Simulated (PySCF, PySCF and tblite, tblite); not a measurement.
# C7H13BO2: conformers and averaged spectra

Aim: find the conformers of C7H13BO2 (`OB(O)[C@@H]1CC12CCCC2`), weigh them, and average their properties.

Computed with tblite 0.8.0 (tight binding) and PySCF 2.14.0 (DFT, with response routines of our own); each step states its level. Atoms count from 0 throughout.

## Step 1: The molecule as given

23 atoms, charge 0, multiplicity 1; geometry from: UFF geometry.

Bonds of the start (Å): B1–C3 1.61, B1–O2 1.48, C3–C4 1.53, C3–C5 1.54, C3–H12 1.09, C4–C5 1.53, C4–H13 1.11, C4–H14 1.12, C5–C6 1.51, C5–C9 1.53, C6–C7 1.52, C6–H15 1.10, C6–H16 1.11, C7–C8 1.53, C7–H17 1.10, C7–H18 1.12, C8–C9 1.52, C8–H19 1.11, C8–H20 1.12, C9–H21 1.11, C9–H22 1.11, O0–B1 1.47, O0–H10 0.99, O2–H11 0.99.

## Step 2: GFN2-xTB relaxation, conformer 1

What the job is given:

```
{"job": {"xc": "GFN2-xTB", "basis": "xTB", "kind": "relax"}, "charge": 0, "multiplicity": 1}
O      3.669100    -0.872200    -1.075100
B      2.483900    -0.587600    -0.257500
O      2.557900    -0.874400     1.189800
C      1.227800     0.158200    -0.924100
C      0.826100     1.412100    -0.137400
C     -0.141700     0.232800    -0.233100
C     -1.374000     0.439400    -1.085500
C     -2.509300     0.268500    -0.085700
C     -1.987800    -0.644100     1.031400
C     -0.474900    -0.497400     1.067200
H      4.207200    -0.049200    -1.015800
H      2.280100    -1.824300     1.272300
H      1.231100     0.320500    -2.003700
H      1.313800     1.562800     0.843500
H      0.598000     2.288700    -0.800500
H     -1.423500     1.433600    -1.560600
H     -1.422400    -0.358900    -1.850500
H     -2.786800     1.250300     0.335400
H     -3.412200    -0.172300    -0.573500
H     -2.257500    -1.694500     0.809400
H     -2.446600    -0.354600     2.011600
H     -0.158600     0.087200     1.958900
H     -0.004400    -1.497500     1.093600
```

Started as:

```
> OMP_NUM_THREADS=1 python ens_run.py task.json out
```

One launch serves the whole session.

Output:

```text
step      E/eV     max force
  0    -843.74081    2.860
  1    -844.10191    1.908
  2    -844.28005    0.851
  3    -844.31579    0.635
  4    -844.34758    0.275
  5    -844.35794    0.290
  6    -844.38061    0.365
  7    -844.39396    0.305
  8    -844.40692    0.304
  9    -844.41823    0.376
 10    -844.43972    0.550
 11    -844.46322    1.190
 12    -844.50749    0.675
 13    -844.60647    0.813
 14    -844.66698    1.970
 15    -844.64502    2.159
 16    -844.78538    0.761
 17    -844.84010    0.886
 18    -844.90909    1.463
 19    -844.97493    0.927
 20    -845.01181    0.491
 21    -845.05226    0.481
 22    -845.09553    0.536
 23    -845.11857    0.607
 24    -845.14512    0.483
 25    -845.16649    0.408
 26    -845.20228    0.471
 27    -845.21629    0.660
 28    -845.24660    0.460
 29    -845.26134    0.345
 30    -845.26976    0.257
 31    -845.27471    0.269
 32    -845.27913    0.139
 33    -845.28272    0.172
 34    -845.28539    0.180
 35    -845.28907    0.151
 36    -845.29205    0.133
 37    -845.29522    0.125
 38    -845.29851    0.146
 39    -845.30189    0.142
 40    -845.30468    0.157
 41    -845.30696    0.145
 42    -845.30906    0.108
 43    -845.31096    0.119
 44    -845.31233    0.085
 45    -845.31328    0.070
 46    -845.31421    0.073
 47    -845.31532    0.081
 48    -845.31649    0.076
 49    -845.31759    0.064
 50    -845.31866    0.077
 51    -845.31984    0.094
 52    -845.32109    0.090
 53    -845.32222    0.065
 54    -845.32304    0.053
 55    -845.32359    0.058
 56    -845.32398    0.051
 57    -845.32431    0.037
 58    -845.32431    0.037
 59    -845.32445    0.030
 60    -845.32473    0.033
 61    -845.32482    0.030
 62    -845.32514    0.030
 63    -845.32537    0.035
 64    -845.32559    0.028
 65    -845.32572    0.029
 66    -845.32586    0.029
 67    -845.32602    0.035
 68    -845.32623    0.045
 69    -845.32647    0.050
 70    -845.32680    0.045
 71    -845.32727    0.049
 72    -845.32786    0.054
 73    -845.32846    0.051
 74    -845.32895    0.049
 75    -845.32938    0.044
 76    -845.32989    0.045
 77    -845.33060    0.063
 78    -845.33147    0.085
 79    -845.33243    0.087
 80    -845.33359    0.071
 81    -845.33503    0.087
 82    -845.33676    0.098
 83    -845.33866    0.098
 84    -845.34058    0.107
 85    -845.34232    0.098
 86    -845.34280    0.187
 87    -845.34456    0.132
 88    -845.34564    0.090
 89    -845.34704    0.070
 90    -845.34848    0.079
 91    -845.35004    0.080
 92    -845.35157    0.087
 93    -845.35292    0.075
 94    -845.35419    0.076
 95    -845.35536    0.093
 96    -845.35615    0.171
 97    -845.35741    0.067
 98    -845.35838    0.051
 99    -845.35927    0.071
100    -845.36012    0.094
101    -845.36094    0.065
102    -845.36175    0.058
103    -845.36234    0.055
104    -845.36288    0.068
105    -845.36290    0.089
106    -845.36345    0.035
107    -845.36356    0.025
108    -845.36375    0.021
109    -845.36387    0.030
110    -845.36412    0.042
111    -845.36435    0.042
112    -845.36461    0.035
113    -845.36484    0.041
114    -845.36507    0.040
115    -845.36524    0.030
116    -845.36538    0.032
117    -845.36552    0.032
118    -845.36570    0.046
119    -845.36589    0.043
120    -845.36605    0.024
121    -845.36615    0.023
122    -845.36623    0.038
123    -845.36634    0.044
124    -845.36653    0.033
125    -845.36667    0.020
126    -845.36679    0.019
127    -845.36691    0.024
128    -845.36704    0.027
129    -845.36718    0.024
130    -845.36730    0.023
131    -845.36740    0.020
132    -845.36748    0.021
133    -845.36756    0.019
134    -845.36765    0.024
135    -845.36776    0.026
136    -845.36786    0.025
137    -845.36794    0.018
138    -845.36801    0.017
139    -845.36806    0.013
140    -845.36810    0.018
141    -845.36814    0.016
142    -845.36818    0.015
143    -845.36822    0.015
144    -845.36826    0.014
145    -845.36831    0.019
146    -845.36838    0.017
147    -845.36844    0.016
148    -845.36851    0.017
149    -845.36858    0.018
150    -845.36866    0.019
151    -845.36874    0.019
152    -845.36881    0.015
153    -845.36887    0.019
154    -845.36894    0.025
155    -845.36902    0.024
156    -845.36911    0.022
157    -845.36920    0.022
158    -845.36927    0.022
159    -845.36935    0.028
160    -845.36947    0.029
161    -845.36963    0.035
162    -845.36984    0.039
163    -845.37007    0.037
164    -845.37035    0.037
165    -845.37070    0.049
166    -845.37110    0.047
167    -845.37142    0.036
168    -845.37156    0.039
169    -845.37176    0.033
170    -845.37189    0.026
171    -845.37213    0.025
172    -845.37228    0.029
173    -845.37244    0.025
174    -845.37255    0.019
175    -845.37265    0.018
176    -845.37274    0.018
177    -845.37279    0.014
178    -845.37283    0.011
179    -845.37285    0.009
180    -845.37289    0.013
181    -845.37292    0.014
182    -845.37295    0.011
183    -845.37297    0.008
184    -845.37299    0.008
185    -845.37299    0.007
186    -845.37300    0.008
187    -845.37301    0.007
188    -845.37302    0.005
189    -845.37303    0.005
190    -845.37303    0.005
191    -845.37304    0.005
192    -845.37305    0.005
193    -845.37305    0.004
194    -845.37306    0.005
195    -845.37306    0.006
196    -845.37307    0.008
197    -845.37308    0.008
198    -845.37309    0.008
199    -845.37310    0.006
200    -845.37310    0.005
201    -845.37311    0.005
202    -845.37312    0.005
203    -845.37312    0.004
```

Wall time 3 s (1 thread of AMD EPYC, shared host).

Gain 1.632 eV; displacement 0.65 Å root mean square.

GFN2-xTB relaxation, conformer 2:

What the job is given:

```
{"job": {"xc": "GFN2-xTB", "basis": "xTB", "kind": "relax"}, "charge": 0, "multiplicity": 1}
O      3.662600     0.704700    -0.954300
B      2.436100    -0.015700    -0.601200
O      2.287900    -1.407300    -1.032800
C      1.334700     0.718800     0.309700
C      0.903000    -0.122100     1.537700
C     -0.100400     0.176000     0.413600
C     -1.217400     1.149400     0.742000
C     -2.397200     0.622300    -0.051500
C     -2.104100    -0.857400    -0.354100
C     -0.597400    -0.985900    -0.426000
H      3.430900     1.147800    -1.813800
H      2.702800    -1.952200    -0.327100
H      1.478200     1.783000     0.586200
H      1.275300    -1.169600     1.568000
H      0.776300     0.486900     2.459900
H     -1.461200     1.119300     1.843400
H     -0.968200     2.189000     0.443600
H     -3.356400     0.724500     0.507400
H     -2.482400     1.180500    -1.008000
H     -2.585700    -1.175200    -1.297400
H     -2.496600    -1.475800     0.483200
H     -0.263300    -1.972700    -0.048400
H     -0.261900    -0.841300    -1.471700
```

Output:

```text
step      E/eV     max force
  0    -843.73606    2.735
  1    -844.10785    1.780
  2    -844.29857    0.851
  3    -844.34342    0.667
  4    -844.37352    0.320
  5    -844.38619    0.253
  6    -844.40586    0.422
  7    -844.41845    0.360
  8    -844.42710    0.226
  9    -844.43180    0.142
 10    -844.43635    0.160
 11    -844.44202    0.216
 12    -844.44981    0.304
 13    -844.46266    0.459
 14    -844.48077    1.141
 15    -844.51126    0.839
 16    -844.56527    1.798
 17    -844.52793    2.950
 18    -844.67251    0.571
 19    -844.70346    0.683
 20    -844.78840    1.110
 21    -844.82940    0.702
 22    -844.92023    1.243
 23    -844.98451    0.638
 24    -845.03323    0.959
 25    -845.07806    0.836
 26    -845.11122    0.548
 27    -845.15802    0.619
 28    -845.18624    0.556
 29    -845.23419    0.641
 30    -845.25184    0.428
 31    -845.27384    0.486
 32    -845.29503    0.385
 33    -845.31155    0.280
 34    -845.31782    0.203
 35    -845.32321    0.148
 36    -845.32566    0.133
 37    -845.32791    0.110
 38    -845.33056    0.129
 39    -845.33354    0.130
 40    -845.33600    0.124
 41    -845.33887    0.167
 42    -845.34199    0.182
 43    -845.34485    0.139
 44    -845.34666    0.084
 45    -845.34784    0.072
 46    -845.34897    0.074
 47    -845.35022    0.072
 48    -845.35144    0.081
 49    -845.35261    0.089
 50    -845.35392    0.130
 51    -845.35551    0.133
 52    -845.35723    0.091
 53    -845.35880    0.084
 54    -845.36011    0.093
 55    -845.36131    0.118
 56    -845.36251    0.101
 57    -845.36365    0.082
 58    -845.36470    0.084
 59    -845.36563    0.087
 60    -845.36638    0.092
 61    -845.36693    0.060
 62    -845.36731    0.038
 63    -845.36731    0.038
 64    -845.36746    0.032
 65    -845.36781    0.029
 66    -845.36790    0.030
 67    -845.36819    0.030
 68    -845.36829    0.025
 69    -845.36838    0.017
 70    -845.36845    0.016
 71    -845.36852    0.020
 72    -845.36857    0.021
 73    -845.36862    0.013
 74    -845.36866    0.012
 75    -845.36869    0.011
 76    -845.36873    0.014
 77    -845.36876    0.012
 78    -845.36878    0.011
 79    -845.36880    0.009
 80    -845.36882    0.009
 81    -845.36883    0.008
 82    -845.36884    0.007
 83    -845.36885    0.006
 84    -845.36886    0.007
 85    -845.36887    0.007
 86    -845.36888    0.007
 87    -845.36889    0.005
 88    -845.36889    0.006
 89    -845.36890    0.008
 90    -845.36892    0.011
 91    -845.36893    0.013
 92    -845.36895    0.011
 93    -845.36898    0.012
 94    -845.36900    0.011
 95    -845.36902    0.010
 96    -845.36904    0.009
 97    -845.36907    0.014
 98    -845.36909    0.013
 99    -845.36911    0.015
100    -845.36913    0.015
101    -845.36915    0.012
102    -845.36917    0.016
103    -845.36920    0.014
104    -845.36923    0.013
105    -845.36926    0.010
106    -845.36928    0.009
107    -845.36930    0.010
108    -845.36932    0.010
109    -845.36933    0.008
110    -845.36934    0.008
111    -845.36936    0.009
112    -845.36937    0.009
113    -845.36938    0.008
114    -845.36939    0.006
115    -845.36940    0.007
116    -845.36941    0.009
117    -845.36942    0.013
118    -845.36944    0.010
119    -845.36946    0.011
120    -845.36948    0.011
121    -845.36950    0.015
122    -845.36954    0.019
123    -845.36957    0.016
124    -845.36960    0.013
125    -845.36963    0.012
126    -845.36965    0.015
127    -845.36967    0.015
128    -845.36969    0.009
129    -845.36970    0.009
130    -845.36971    0.010
131    -845.36972    0.012
132    -845.36973    0.009
133    -845.36974    0.006
134    -845.36975    0.006
135    -845.36976    0.009
136    -845.36977    0.010
137    -845.36978    0.008
138    -845.36979    0.010
139    -845.36980    0.008
140    -845.36980    0.006
141    -845.36981    0.005
142    -845.36982    0.005
143    -845.36982    0.006
144    -845.36983    0.006
145    -845.36983    0.006
146    -845.36984    0.005
147    -845.36984    0.005
148    -845.36985    0.005
149    -845.36985    0.005
150    -845.36986    0.005
151    -845.36986    0.006
152    -845.36987    0.007
153    -845.36988    0.006
154    -845.36988    0.005
155    -845.36989    0.005
156    -845.36989    0.004
```

Run time: 2.6 s. Hardware: 1 thread of AMD EPYC, shared host.

The energy fell by 1.634 eV, and the atoms moved 0.35 Å (root mean square).

[end of part 1 of 4]
